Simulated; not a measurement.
**Phosphorus, fcc: r²SCAN0 after r²SCAN**

Aim: see what exact exchange does to the levels, and what it costs. Spin polarisation is left out. The geometry was relaxed under r²SCAN beforehand and is kept. Exact exchange is dear, so the k-mesh is coarse, and r²SCAN is run on the same mesh for comparison.

Computed with an electronic-structure code (DFT, plane waves (500 eV) with PBE-made PAW files, scalar-relativistic; functionals as named at each step, unless a step says otherwise).

### 1 The system as given

Symmetry: Fm-3m, No. 225, cubic system. The conventional cell has a = 3.883 Å, b = 3.883 Å, c = 3.883 Å, α = 90.00°, β = 90.00°, γ = 90.00°. P (site symmetry m-3m) has 12 P at 2.75 Å as nearest neighbours.

Structure file:

```xyz
1
Lattice="0.0000 1.9417 1.9417 1.9417 0.0000 1.9417 1.9417 1.9417 0.0000" Properties=species:S:1:pos:R:3 pbc="T T T"
P     0.0000    0.0000    0.0000
```

### 2 r²SCAN, coarse mesh

The run with r²SCAN.

input.yaml reads:

```yaml
crystal:
  lattice:
    - [0.0, 1.9417425548, 1.9417425548]
    - [1.9417425548, 0.0, 1.9417425548]
    - [1.9417425548, 1.9417425548, 0.0]
  atoms:
    - { symbol: P, position: [0.0, 0.0, 0.0] }
hamiltonian:
  xc: r2scan
  pseudopotentials:
    kind: paw
    paw:
      P: "pseudopotentials/P.paw"
basis:
  ecutwfc: 500
  fft_grid_basis: typed
kpoints:
  mp_grid: { grid: [7, 7, 7], shift: [0, 0, 0] }
magnetization:
  spin_polarized: false
scf:
  occupations: { method: fermi_dirac, width: 0.1 }
output:
  write_density: true
  write_potential: true
  elf: true
  volumetric_format: npy
```

The run is started by

```bash
$ dft run input.yaml --threads 4 --pin off --max-ram 8192MiB --backend cpu --events-out ev --progress --plain --runs-dir out
```

The program printed:

```text
Warning: RAYON_NUM_THREADS=4 ignored (pool sized by the plan → 4); use --threads N
Engine: dft, aarch64-unknown-linux-gnu
Pseudopotentials: kind: paw
Pseudopotential: P, paw, valence charge 5, recommended cutoff 500 eV (meta_gga), <dir>
Functional definition: r2SCAN
  parameter k0 = 0.174
  parameter k1 = 0.065
  parameter a1 = 4.9479
  exchange = r2scan_x(k0 = k0, k1 = k1, a1 = a1)
  correlation = r2scan_c
Crystal: 1 atoms, lattice volume = 14.642 Å³
Basis set: ecut = 500 eV, 339 PW (Γ), exchange–correlation on 96×96×96 points (64 copies of the dense FFT grid, shifted against one another)
Bands: 7, of which v1, the nominal top of the filled ones, is band 3 counted from 1 (2 counted from 0)
Symmetry: 48 space group operations
Space group: Fm-3m (ITA 225), of the structure as read, at distance tolerance 2.4e-5 Å
k-points: 20 of 343
Non-local potential: P, projectors of the file, l = 0: 2, l = 1: 2, l = 2: 2
PAW form: soft (Blöchl's): semilocal exchange-correlation on the pseudo side does not see the compensation charge
PAW frozen core: P, regenerated for the run's functional (the file was generated under x = pbe(κ = 0.804, μ = 0.2195149727645171), c = pbe(β = 0.06672455060314922))
PAW one-centre angular grid: P, 302 points (default); XC on 160 Gauss nodes
Initial density: superposition of atomic densities (neutral atoms: chi_scale 0, normalization atom), corrected by the library's trained network
Initial wavefunctions: pseudopotential atomic-orbital guess
Functional: x = r2scan, c = r2scan; τ floored in thin density (d = 2e-4 eV/Å³)
SCF iter   1: F=—  HF=-758.099346 eV  |F-HF|=—  |Δ(HF+E_count)|=         —  Δρ=4.31e-3  dr2=2.56e-3  dr2_τ=1.94e-3  ethr=1.77e-3  ⟨swp⟩=6.1  Hψ=1340  notcnv=0
preconditioner: auto → none  [insulator: Δε(μ)=0.529 eV  Ē_g=16.093 eV  σ=0.100 eV  W_gap=0.66  n_scr=0 (ndim 8)  ℏωp=21.7 eV  f_vac=0.000  D(μ)=0.53/eV (n_scr^D=0)  ε∞_Penn≈2.8]
SCF iter   2: F=—  HF=-758.107930 eV  |F-HF|=—  |Δ(HF+E_count)|=   8.58e-3  Δρ=1.71e-3  dr2=3.26e-4  dr2_τ=4.28e-5  ethr=5.12e-5  ⟨swp⟩=2.3  Hψ=429  notcnv=0  defer=10
SCF iter   3: F=—  HF=-758.107935 eV  |F-HF|=—  |Δ(HF+E_count)|=   5.13e-6  Δρ=2.28e-4  dr2=4.04e-6  dr2_τ=1.54e-6  ethr=6.52e-6  ⟨swp⟩=2.0  Hψ=175  notcnv=0  defer=10
SCF iter   4: F=—  HF=-758.107944 eV  |F-HF|=—  |Δ(HF+E_count)|=   9.19e-6  Δρ=3.90e-5  dr2=6.55e-8  dr2_τ=2.92e-8  ethr=8.08e-8  ⟨swp⟩=2.0  Hψ=174  notcnv=0  defer=10
iter 5 did not close the SCF: its close was put off for the readings that it lacked (scf_convergence_deferred on its scf_iter line)
SCF iter   5: F=-758.107945 eV  HF=-758.107945 eV  |F-HF|=1.83e-9  |Δ(HF+E_count)|=   6.01e-7  Δρ=2.99e-6  dr2=8.92e-10  dr2_τ=2.16e-10  ethr=1.31e-9  ⟨swp⟩=2.0  Hψ=175  notcnv=0  defer=10
SCF iter   6: F=-758.107945 eV  HF=-758.107945 eV  |F-HF|=4.00e-11  |Δ(HF+E_count)|=   2.03e-9  Δρ=4.61e-7  dr2=2.89e-11  dr2_τ=8.18e-13  ethr=1.78e-11  ⟨swp⟩=3.5  Hψ=741  notcnv=0
SCF 1 converged in 6 iterations: F = -758.107945 eV  dr2 = 2.89e-11
SCF converged after 6 iterations
Free energy (F): -758.107945 eV
Harris-Foulkes:  -758.107945 eV  (|F-HF|=4.00e-11)
Internal energy: -758.090005 eV  (E = F + TS)
E sigma→0 (E₀):  -758.098975 eV
Entropy (-TS):   -0.017940 eV (-17.940 meV/atom)
Fermi energy:    10.586054 eV
--- Per-component energies (eV) ---
  E_band       = 21.390632
  E_kinetic    = 68.880680
  E_local      = -16.960504  (includes V_loc(G=0)·N_el)
  E_nonlocal   = 32.975019
  E_hartree    = 2.940199
  E_xc         = -57.711540
  E_vxc        = -64.922496  (∫ρ·V_xc dr)
  E_paw        = -575.619342  (= ΣΔE_a)
  E_vpaw       = -7.783688  (= ΣTr[D̂ρ^β])
  E_aug_tail   = 0.000001  (compensation charges beyond the density's cutoff)
  E_vtau       = 3.321232  (kinetic-family band-sum trace: ∫τ·v_τ [+ j·A + Jᵃ·Aᵃ] dr)
  E_ewald      = -212.503674
  E_core_change = -0.090842  (= ΣΔE_core)
  E_smearing   = -0.017940  (= −TS)
  E_closure    = 0.000000  (closes the sum)
  Σ components = -758.107945   (vs F -758.107945, Δ=0.00e0)
--- Band table (eV; the first three rows and the last of 20) ---
  k-point 0: bands = ["-6.1231", "18.2620", "18.2620", "18.2620", "22.9181", "22.9181", "22.9181"]
  k-point 1: bands = ["-5.5229", "14.4607", "17.5384", "17.5384", "23.0652", "24.0414", "24.0414"]
  k-point 2: bands = ["-3.7451", "8.7982", "16.6238", "16.6238", "22.6121", "23.4926", "23.4926"]
  k-point 19: bands = ["2.9985", "5.8931", "6.4013", "10.2994", "21.1531", "25.3308", "27.3526"]
```

Run time: 0.39 s. Hardware: 4 threads of Arm Neoverse V1, shared host; peak memory 0.27 GiB.

Axes a, b and c in the maps are those of this run's conventional cell (a, b, c = 3.883, 3.883, 3.883 Å).

Density in a lattice plane of the grid's cell (edges 3.88 and 3.88 Å, at 0.000 of the third edge), which holds P.

Ten even steps from '0' (0.03 e/Å³) to '9' (0.66 e/Å³):
```
025898642211111224689852
568997532211111223579986
999986433222222233468999
998765433333333333456789
665544444556665544444556
333333456789998765433333
222233468999999986433222
111223579986568997532211
111224689852025898642211
111124689730003798642111
111224689852025898642211
111223579986568997532211
222233468999999986433222
333333456789998765433333
665544444556665544444556
998765433333333333456789
999986433222222233468999
568997532211111223579986
025898642211111224689852
003798642111111124689730
```
Columns run along the first of these edges and rows up along the second, over one cell in 24 and 20 even steps from the bottom left corner. Atoms in the plane (fractional): P at (0.00, 0.00), P at (0.50, 0.50).

ELF in the same plane.

Values, 12 rows by 12 columns:
```
0.07 0.33 0.75 0.67 0.32 0.14 0.11 0.14 0.32 0.67 0.75 0.33
0.65 0.75 0.74 0.52 0.33 0.32 0.35 0.32 0.33 0.52 0.74 0.75
0.71 0.67 0.52 0.41 0.52 0.67 0.71 0.67 0.52 0.41 0.52 0.67
0.35 0.32 0.33 0.52 0.74 0.75 0.65 0.75 0.74 0.52 0.33 0.32
0.11 0.14 0.32 0.67 0.75 0.33 0.07 0.33 0.75 0.67 0.32 0.14
0.07 0.11 0.35 0.71 0.65 0.07 0.03 0.07 0.65 0.71 0.35 0.11
0.11 0.14 0.32 0.67 0.75 0.33 0.07 0.33 0.75 0.67 0.32 0.14
0.35 0.32 0.33 0.52 0.74 0.75 0.65 0.75 0.74 0.52 0.33 0.32
0.71 0.67 0.52 0.41 0.52 0.67 0.71 0.67 0.52 0.41 0.52 0.67
0.65 0.75 0.74 0.52 0.33 0.32 0.35 0.32 0.33 0.52 0.74 0.75
0.07 0.33 0.75 0.67 0.32 0.14 0.11 0.14 0.32 0.67 0.75 0.33
0.03 0.07 0.65 0.71 0.35 0.11 0.07 0.11 0.35 0.71 0.65 0.07
```
Columns run along the first of these edges and rows up along the second, over one cell in 12 and 12 even steps from the bottom left corner. Atoms in the plane (fractional): P at (0.00, 0.00), P at (0.50, 0.50).

Both are smooth fields of the valence electrons: close to the nuclei they are not physical.

The highest ELF values outside the cores: 0.80 in the shell around P, 0.8 Å from P.

### 3 r²SCAN0 on the coarse mesh

The run with r²SCAN0.

input.yaml, as its differences from that of step 2:

```diff
@@ -8,3 +8,3 @@
 hamiltonian:
-  xc: r2scan
+  xc: r2scan0
   pseudopotentials:
@@ -22,6 +22 @@
   occupations: { method: fermi_dirac, width: 0.1 }
-output:
-  write_density: true
-  write_potential: true
-  elf: true
-  volumetric_format: npy
```

The run is started by

```bash
$ dft run input.yaml --threads 4 --pin off --max-ram 8192MiB --backend cpu --events-out ev --progress --plain --runs-dir out
```

The program printed:

```text
Warning: RAYON_NUM_THREADS=4 ignored (pool sized by the plan → 4); use --threads N
[... 3 set-up lines as earlier in the session ...]
Functional definition: r2SCAN0
  parameter a = 0.25
[... 3 set-up lines as earlier in the session ...]
  exchange = (1 - a)*r2scan_x(k0 = k0, k1 = k1, a1 = a1) + a*exact_x
[... 1 set-up line as earlier in the session ...]
Crystal: 1 atoms, lattice volume = 14.642 Å³
Basis set: ecut = 500 eV, 339 PW (Γ), exchange–correlation on 96×96×96 points (64 copies of the dense FFT grid, shifted against one another)
Bands: 7, of which v1, the nominal top of the filled ones, is band 3 counted from 1 (2 counted from 0)
[... 2 set-up lines as earlier in the session ...]
k-points: 20 of 343
[... 2 set-up lines as earlier in the session ...]
PAW frozen core: P, regenerated for the run's functional, and the local potential with it (the file was generated under x = pbe(κ = 0.804, μ = 0.2195149727645171), c = pbe(β = 0.06672455060314922))
[... 3 set-up lines as earlier in the session ...]
Functional: x = r2scan, c = r2scan; τ floored in thin density (d = 2e-4 eV/Å³), warm-up for x = 0.75 r2scan + 0.25 exact, c = r2scan; τ floored in thin density (d = 2e-4 eV/Å³)
SCF iter   1: F=—  HF=-758.100290 eV  |F-HF|=—  |Δ(HF+E_count)|=         —  Δρ=4.66e-3  dr2=3.03e-3  dr2_τ=1.95e-3  ethr=1.77e-3  ⟨swp⟩=6.8  Hψ=675  notcnv=0
preconditioner: auto → none  [insulator: Δε(μ)=0.531 eV  Ē_g=16.096 eV  σ=0.100 eV  W_gap=0.66  n_scr=0 (ndim 8)  ℏωp=21.7 eV  f_vac=0.000  D(μ)=0.53/eV (n_scr^D=0)]
SCF iter   2: F=—  HF=-758.108780 eV  |F-HF|=—  |Δ(HF+E_count)|=   8.49e-3  Δρ=1.72e-3  dr2=3.28e-4  dr2_τ=4.25e-5  ethr=6.05e-5  ⟨swp⟩=3.0  Hψ=322  notcnv=0
iter 3 solved again at ethr=1.55e-7 eV; its pass at ethr=6.55e-6 eV (dr2=7.73e-6 eV) is discarded
SCF iter   3: F=—  HF=-758.108783 eV  |F-HF|=—  |Δ(HF+E_count)|=   3.39e-6  Δρ=2.84e-4  dr2=6.80e-6  dr2_τ=1.94e-6  ethr=1.55e-7  ⟨swp⟩=2.7  Hψ=393  notcnv=0
eigensolver tolerance schedule: the retry pair's looser diagonalisation over-reported the residual by 0.14 of it (diagonalisation noise at 0.14 of the residual, at the tolerance the schedule requests for it); recorded, not acted on — ethr = c·dr2/N_el stays at c = 1.0e-1
SCF iter   4: F=—  HF=-758.108794 eV  |F-HF|=—  |Δ(HF+E_count)|=   1.11e-5  Δρ=3.82e-5  dr2=7.79e-8  dr2_τ=2.36e-8  ethr=1.36e-7  ⟨swp⟩=3.0  Hψ=230  notcnv=0
SCF iter   5: F=—  HF=-758.108795 eV  |F-HF|=—  |Δ(HF+E_count)|=   5.46e-7  Δρ=3.63e-6  dr2=1.70e-9  dr2_τ=4.41e-10  ethr=1.56e-9  ⟨swp⟩=3.0  Hψ=230  notcnv=0
SCF iter   6: F=-758.108795 eV  HF=-758.108795 eV  |F-HF|=1.05e-10  |Δ(HF+E_count)|=   2.79e-9  Δρ=7.78e-7  dr2=8.00e-11  dr2_τ=1.17e-12  ethr=3.39e-11  ⟨swp⟩=2.8  Hψ=224  notcnv=0
SCF 1 converged in 6 iterations: F = -758.108795 eV  dr2 = 8.00e-11
Initial density: handed on by an earlier stage of this run
Initial wavefunctions: those handed on with the density
Functional: x = 0.75 r2scan + 0.25 exact, c = r2scan; τ floored in thin density (d = 2e-4 eV/Å³)
Frozen-core exchange: fock
iter 1 solved again at ethr=4.72e-5 eV; its pass at ethr=1.00e-1 eV (dr2=2.36e-3 eV) is discarded
SCF iter   1: F=—  HF=-757.701486 eV  |F-HF|=—  |Δ(HF+E_count)|=         —  Δρ=4.12e-3  dr2=2.75e-3  dr2_τ=1.82e-4  ethr=4.72e-5  ⟨swp⟩=3.5  Hψ=679  notcnv=0
preconditioner: auto → none  [insulator: Δε(μ)=0.923 eV  Ē_g=18.170 eV  σ=0.100 eV  W_gap=0.60  n_scr=0 (ndim 8)  ℏωp=21.7 eV  f_vac=0.000  D(μ)=0.44/eV (n_scr^D=0)]
SCF iter   2: F=—  HF=-757.700649 eV  |F-HF|=—  |Δ(HF+E_count)|=   8.37e-4  Δρ=1.65e-3  dr2=6.14e-4  dr2_τ=4.60e-6  ethr=4.72e-5  ⟨swp⟩=2.0  Hψ=185  notcnv=0
SCF iter   3: F=—  HF=-757.700615 eV  |F-HF|=—  |Δ(HF+E_count)|=   3.40e-5  Δρ=1.55e-4  dr2=2.12e-4  dr2_τ=1.18e-7  ethr=7.90e-6  ⟨swp⟩=2.2  Hψ=190  notcnv=0
SCF iter   4: F=—  HF=-757.702059 eV  |F-HF|=—  |Δ(HF+E_count)|=   1.44e-3  Δρ=4.27e-4  dr2=4.27e-5  dr2_τ=1.12e-6  ethr=3.41e-8  ⟨swp⟩=4.2  Hψ=382  notcnv=0
SCF iter   5: F=—  HF=-757.702050 eV  |F-HF|=—  |Δ(HF+E_count)|=   9.00e-6  Δρ=6.72e-6  dr2=1.62e-5  dr2_τ=6.37e-10  ethr=3.41e-8  ⟨swp⟩=3.0  Hψ=236  notcnv=0
SCF iter   6: F=-757.702121 eV  HF=-757.702122 eV  |F-HF|=4.61e-7  |Δ(HF+E_count)|=   7.17e-5  Δρ=8.46e-5  dr2=1.17e-6  dr2_τ=2.85e-8  ethr=2.99e-11  ⟨swp⟩=5.3  Hψ=568  notcnv=0  defer=4
SCF 2 stopped early in 6 iterations: F = -757.702121 eV  dr2 = 1.17e-6
hybrid outer 1: dexx = +1.861e-3 eV, tail = 2.52e-6 eV
Frozen-core exchange: fock
SCF iter   1: F=—  HF=-757.702097 eV  |F-HF|=—  |Δ(HF+E_count)|=         —  Δρ=1.31e-5  dr2=1.32e-6  dr2_τ=6.80e-10  ethr=2.52e-7  ⟨swp⟩=2.9  Hψ=298  notcnv=0
preconditioner: auto → none  [insulator: Δε(μ)=0.866 eV  Ē_g=18.173 eV  σ=0.100 eV  W_gap=0.56  n_scr=0 (ndim 8)  ℏωp=21.7 eV  f_vac=0.000  D(μ)=0.40/eV (n_scr^D=0)]
SCF iter   2: F=-757.702125 eV  HF=-757.702125 eV  |F-HF|=7.17e-9  |Δ(HF+E_count)|=   2.81e-5  Δρ=1.19e-5  dr2=2.66e-8  dr2_τ=8.96e-10  ethr=5.01e-10  ⟨swp⟩=3.1  Hψ=236  notcnv=0  defer=1
SCF 3 converged in 2 iterations: F = -757.702125 eV  dr2 = 2.66e-8
hybrid outer 2: dexx = +6.963e-8 eV, tail = 5.70e-8 eV, Δε = 1.56e-3 eV (about 4.23e-4 eV left of the loop's levels)
hybrid SCF converged: 2 outer / 8 inner (+6 warm-up), last move |dexx| = 6.96e-8 eV, tail = 5.70e-8 eV
Stability not checked: this state was not tested for a lower state beside it, because the functional holds exact exchange (a hybrid, or Hartree-Fock), whose exchange loop this test does not read (fock_operator; see scf.lower_state_search)
Free energy (F): -757.702125 eV
Frozen-core exchange: fock
Harris-Foulkes:  -757.702125 eV  (|F-HF|=7.17e-9)
Internal energy: -757.689830 eV  (E = F + TS)
E sigma→0 (E₀):  -757.695977 eV
Entropy (-TS):   -0.012296 eV (-12.296 meV/atom)
Fermi energy:    10.456048 eV
--- Per-component energies (eV) ---
  E_band       = 15.771431
  E_kinetic    = 68.207962
  E_local      = -16.017354  (includes V_loc(G=0)·N_el)
  E_nonlocal   = 32.712440
  E_hartree    = 2.777971
  E_xc         = -45.105300
  E_vxc        = -49.825883  (∫ρ·V_xc dr)
  E_exx        = -9.578272  (= α·E_x^exact, valence–valence)
  E_paw        = -578.051256  (= ΣΔE_a)
  E_vpaw       = -7.802140  (= ΣTr[D̂ρ^β])
  E_aug_tail   = 0.000001  (compensation charges beyond the density's cutoff)
  E_vtau       = 2.097353  (kinetic-family band-sum trace: ∫τ·v_τ [+ j·A + Jᵃ·Aᵃ] dr)
  E_ewald      = -212.503674
  E_core_change = -0.132348  (= ΣΔE_core)
  E_smearing   = -0.012296  (= −TS)
  E_closure    = 0.000000  (closes the sum)
  Σ components = -757.702125   (vs F -757.702125, Δ=0.00e0)
--- Band table (eV; the first three rows and the last of 20) ---
  k-point 0: bands = ["-8.2755", "19.4925", "19.4925", "19.4925", "24.1188"]
  k-point 1: bands = ["-7.6351", "15.2690", "18.6997", "18.6997", "24.1922"]
  k-point 2: bands = ["-5.7174", "8.3394", "17.7110", "17.7110", "23.6342"]
  k-point 19: bands = ["1.6491", "4.8800", "5.4120", "9.9655", "22.2078"]
  guard bands above this table: 2 of the run's 7 bands. The solve was not asked for them (output.publish_guard_bands: true or output.eigenvalues: true publishes all)
```

Wall time 2.5 s (4 threads of Arm Neoverse V1, shared host); peak memory 0.66 GiB.

### 4 The functionals compared

| functional | gap on the mesh | Fermi energy (eV) | SCF cycles | exchange loops | CPU time |
| --- | --- | --- | --- | --- | --- |
| r²SCAN | none (levels filled in part) | 10.586 | 6 | - | 0.98 s |
| r²SCAN0 | none (levels filled in part) | 10.456 | 14 | 2 | 7.8 s |

### 5 Results

```
                             quantity                         value
                          r²SCAN: gap  none (levels filled in part)
                         r²SCAN0: gap  none (levels filled in part)
  r²SCAN0: SCF cycles, exchange loops                         14, 2
r²SCAN0: CPU time over that of r²SCAN                           7.9
r²SCAN0: relative to black phosphorus                +1266 meV/atom
```

Both r²SCAN and r²SCAN0 leave levels filled in part. The hybrid took 7.9 times as much CPU time as r²SCAN on the same settings. r²SCAN0 needed 2 outer loops of the exchange operator. To compare with dense-mesh energies, the change of r²SCAN from this mesh and smearing to its dense run (+36.0 meV/atom, from a run not shown) is added. Under r²SCAN0 it lies 1266 meV/atom above black phosphorus (computed apart in the same way); on such meshes a few tens of meV are uncertain for metals. The total energies in the logs cannot be compared from one functional to another.
